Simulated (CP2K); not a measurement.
# C2H6BN (SMILES CC1BN1): GFN2-xTB

Aim: the vertical electron affinity of C2H6BN at GFN2-xTB, from 2 runs. 

Program for the calculation: CP2K 2026.2.

2 further runs of the same task are left out: 2 set aside as unsound or not needed.

### Step 1. The structure to begin with

C2H6BN: 10 atoms, total charge 0, spin state singlet. As SMILES, `CC1BN1`. The coordinates come from a PBE0-D4/def2-TZVP relaxation.

Bond lengths: C1–C2 1.507 Å, C2–B3 1.564 Å, C2–N4 1.468 Å, B3–N4 1.343 Å, C1–H5 1.096 Å, C1–H6 1.094 Å, C1–H7 1.093 Å, C2–H8 1.092 Å, B3–H9 1.184 Å, N4–H10 1.003 Å. Some angles: C1–C2–B3 123.9°, C1–C2–N4 118.5°, B3–C2–N4 52.5°, C2–B3–N4 60.1°, C2–N4–B3 67.4°, C1–C2–H8 113.5°, B3–C2–H8 119.4°, N4–C2–H8 114.5°, C2–C1–H5 112.0°, C2–C1–H6 110.3°.

### Step 2. Energy and gradient at GFN2-xTB

File gas.inp:

```
&FORCE_EVAL
 METHOD Quickstep
 &DFT
  &QS
   METHOD XTB
   EPS_DEFAULT 1.0E-10
   &XTB
    GFN_TYPE TBLITE
    &TBLITE
     METHOD GFN2
    &END
    CHECK_ATOMIC_CHARGES F
   &END
  &END
  &POISSON
   PERIODIC NONE
   POISSON_SOLVER ANALYTIC
  &END
  &SCF
   SCF_GUESS ATOMIC
   EPS_SCF 1.0E-07
   MAX_SCF 150
   ADDED_MOS 2
   &DIAGONALIZATION
    ALGORITHM STANDARD
   &END
   &MIXING
    METHOD DIRECT_P_MIXING
    ALPHA 0.4
   &END
  &END
  &PRINT
   &MOMENTS
    PERIODIC F
    REFERENCE COM
    MAX_MOMENT 1
   &END
   &MO ON
    ENERGIES T
    OCCUPATION_NUMBERS T
    NDIGITS 6
    &EACH
     QS_SCF 0
    &END
    ADD_LAST NUMERIC
   &END
   &HIRSHFELD OFF
   &END
  &END
 &END
 &SUBSYS
  &CELL
   ABC 15.9 15.1 16.1
   PERIODIC NONE
  &END
  &COORD
   C     -0.871700     0.715400    -0.584800
   C     -0.193900    -0.495100     0.002500
   B      0.728800    -0.451600     1.264200
   N      1.273100    -0.527900     0.038400
   H     -0.847600     0.709100    -1.680400
   H     -1.921700     0.746400    -0.281000
   H     -0.397800     1.639500    -0.244000
   H     -0.661100    -1.438800    -0.287800
   H      0.968600    -0.379500     2.421400
   H      2.006400    -0.568700    -0.645400
  &END
  &TOPOLOGY
   &CENTER_COORDINATES
   &END
  &END
 &END
 &PRINT
  &FORCES ON
  &END
 &END
&END

&GLOBAL
 PROJECT_NAME gas
 RUN_TYPE ENERGY_FORCE
 PRINT_LEVEL MEDIUM
&END
```

The run is started by

```sh
$ OMP_NUM_THREADS=1 cp2k.psmp -i gas.inp -o gas.out
```

Standard output:

```text
CP2K| version string:                                       CP2K version 2026.2
[...]
 GLOBAL| Method name                                                        CP2K
[...]
 GLOBAL| Run type                                                   ENERGY_FORCE
[...]
                             - Atoms:                                         10
[...]
                             - Spherical basis functions:                     22
[...]
 Number of electrons:                                                         22
[...]
  *** SCF run converged in    17 steps ***
[...]
  Fermi energy:                                                -0.21093011141682
[...]
 TB_DIPOLE| Moment [Debye]          0.39064191      -0.00082826       0.09107184
 TB_DIPOLE| Derivative [a.u.]       0.00000000       0.00000000       0.00000000
[...]
 ENERGY| Total FORCE_EVAL ( QS ) energy [hartree]            -11.466490776924454
 FORCES| Atomic forces [hartree/bohr]
 FORCES|   Atom     x               y               z               |f|
 FORCES|      1 -3.44122174E-03  5.99121197E-03 -4.85859180E-03   8.44645145E-03
 FORCES|      2  7.75660922E-03 -4.71365078E-03  9.35938383E-03   1.30376975E-02
 FORCES|      3 -3.82974410E-04  2.58964200E-03  1.45888919E-02   1.48218987E-02
 FORCES|      4 -1.22233270E-03  1.91166947E-04 -1.80619539E-03   2.18928843E-03
 FORCES|      5  3.80272076E-04 -5.98513190E-04  1.98870189E-03   2.11134083E-03
 FORCES|      6  2.84916502E-03 -1.02197284E-03 -1.42647508E-04   3.03026700E-03
 FORCES|      7 -1.54888502E-04 -3.02967901E-03 -2.00884306E-04   3.04027957E-03
 FORCES|      8  1.79208808E-04  1.69737126E-03 -3.77191399E-03   4.14011113E-03
 FORCES|      9 -2.36887881E-03 -1.14259453E-03 -1.45756397E-02   1.48110223E-02
 FORCES|     10 -3.59495897E-03  3.70181743E-05 -5.81104897E-04   3.64181043E-03
 FORCES| Sum     6.41847686E-17 -5.96311195E-19 -6.01732206E-17
 FORCES| Total atomic force                                       8.79821379E-17
[...]
```

Wall time 0.45 s (1 thread of Arm Neoverse N1, shared host); peak memory 0.14 GiB.

### Step 3. The doublet anion at the same level

File gas.inp:

```
&GLOBAL
  PROJECT gas
  RUN_TYPE ENERGY_FORCE
  PRINT_LEVEL MEDIUM
&END

&FORCE_EVAL
  METHOD QUICKSTEP
  &DFT
    CHARGE -1
    MULTIPLICITY 2
    SPIN_POLARIZED T
    &QS
      METHOD XTB
      EPS_DEFAULT 1.0E-10
      &XTB
        GFN_TYPE TBLITE
        &TBLITE
          METHOD GFN2
        &END
        CHECK_ATOMIC_CHARGES F
      &END
    &END
    &POISSON
      PERIODIC NONE
      POISSON_SOLVER ANALYTIC
    &END
    &SCF
      SCF_GUESS ATOMIC
      EPS_SCF 1.0E-07
      MAX_SCF 150
      ADDED_MOS 8
      &DIAGONALIZATION
        ALGORITHM STANDARD
      &END
      &MIXING
        METHOD DIRECT_P_MIXING
        ALPHA 0.4
      &END
      &SMEAR ON
        METHOD FERMI_DIRAC
        ELECTRONIC_TEMPERATURE [K] 300
      &END
    &END
    &PRINT
      &MOMENTS
        PERIODIC F
        REFERENCE COM
        MAX_MOMENT 1
      &END
      &MO ON
        ENERGIES T
        OCCUPATION_NUMBERS T
        NDIGITS 6
        &EACH
          QS_SCF 0
        &END
        ADD_LAST NUMERIC
      &END
      &HIRSHFELD OFF
      &END
    &END
  &END
  &SUBSYS
    &CELL
      ABC [angstrom] 15.9 15.1 16.1
      PERIODIC NONE
    &END
    &COORD
      C     -0.871700     0.715400    -0.584800
      C     -0.193900    -0.495100     0.002500
      B      0.728800    -0.451600     1.264200
      N      1.273100    -0.527900     0.038400
      H     -0.847600     0.709100    -1.680400
      H     -1.921700     0.746400    -0.281000
      H     -0.397800     1.639500    -0.244000
      H     -0.661100    -1.438800    -0.287800
      H      0.968600    -0.379500     2.421400
      H      2.006400    -0.568700    -0.645400
    &END
    &TOPOLOGY
      &CENTER_COORDINATES
      &END
    &END
  &END
  &PRINT
    &FORCES ON
    &END
  &END
&END
```

The run is started by

```sh
$ OMP_NUM_THREADS=1 cp2k.psmp -i gas.inp > gas.out 2>&1
```

Standard output:

```text
CP2K| version string:                                       CP2K version 2026.2
[...]
 GLOBAL| Method name                                                        CP2K
[...]
 GLOBAL| Run type                                                   ENERGY_FORCE
[...]
                             - Atoms:                                         10
[...]
                             - Spherical basis functions:                     22
[...]
 Number of electrons:                                                         12
[...]
  *** SCF run converged in    15 steps ***
[...]
  Fermi energy:                                                 0.14963859937286
[...]
 TB_DIPOLE| Moment [Debye]         -1.14089001       0.91864241      -1.74037011
 TB_DIPOLE| Derivative [a.u.]       0.00000000       0.00000000       0.00000000
[...]
 ENERGY| Total FORCE_EVAL ( QS ) energy [hartree]            -11.488848797325103
 FORCES| Atomic forces [hartree/bohr]
 FORCES|   Atom     x               y               z               |f|
 FORCES|      1 -1.67227129E-03  2.53474046E-03 -6.09103806E-03   6.80603740E-03
 FORCES|      2  2.65096312E-02 -1.39707267E-03  1.90733171E-02   3.26879761E-02
 FORCES|      3 -4.92062768E-02  6.33922586E-03  1.33240122E-01   1.42177261E-01
 FORCES|      4  3.97789524E-02 -6.93312164E-03 -1.17687480E-01   1.24421767E-01
 FORCES|      5 -2.11317083E-03  3.37751968E-03 -7.93498692E-03   8.87902852E-03
 FORCES|      6 -2.79522296E-03  7.27493288E-04 -2.34750234E-05   2.88843711E-03
 FORCES|      7  7.76138776E-04 -1.55270599E-03  2.98165541E-04   1.76130349E-03
 FORCES|      8 -7.05364920E-03 -5.57283956E-03 -1.28915510E-02   1.57163162E-02
 FORCES|      9 -1.56353895E-03  1.94774681E-03  3.44270074E-03   4.25329990E-03
 FORCES|     10 -2.66059235E-03  5.29013764E-04 -1.14257738E-02   1.17433775E-02
 FORCES| Sum     5.11743425E-17 -3.57786717E-18 -4.51028104E-17
 FORCES| Total atomic force                                       6.83072322E-17
[...]
```

Wall time 0.47 s (1 thread of Arm Neoverse N1, shared host); peak memory 0.14 GiB.

### Step 4. Outcome

At GFN2-xTB:

| quantity | value |
| --- | --- |
| singlet C2H6BN: total energy | -11.46649 Eh |
| singlet C2H6BN: dipole moment (from atomic charges alone) | 0.40 D |
| singlet C2H6BN: HOMO energy | -10.06 eV |
| singlet C2H6BN: LUMO energy | -4.84 eV |
| singlet C2H6BN: HOMO–LUMO gap | 5.22 eV |
| singlet C2H6BN: largest force on an atom | 0.762 eV/Å |
| doublet anion: total energy | -11.48885 Eh |
| doublet anion: HOMO energy (highest over α and β) | 3.61 eV |
| doublet anion: LUMO energy (lowest over α and β) | 4.53 eV |
| doublet anion: largest force on an atom | 7.311 eV/Å |
| vertical electron affinity (to the doublet anion) | 0.608 eV |

At fixed nuclei the extra electron is bound by 0.61 eV (14.0 kcal/mol). The largest force (singlet C2H6BN) is 0.76 eV/Å: the shape isn't a stationary point for this species at this level. A minimal valence basis can't be trusted even for the sign of an electron affinity. xTB total energies overstate such differences by several eV unless an empirical shift is taken off; none is applied here. The dipole (singlet C2H6BN) comes from point charges on the atoms alone, without atomic dipoles, so it is partial. The HOMO (doublet anion) lies at positive energy, 3.61 eV: the electron is unbound at this level or held by a compact basis; values depend on the basis.
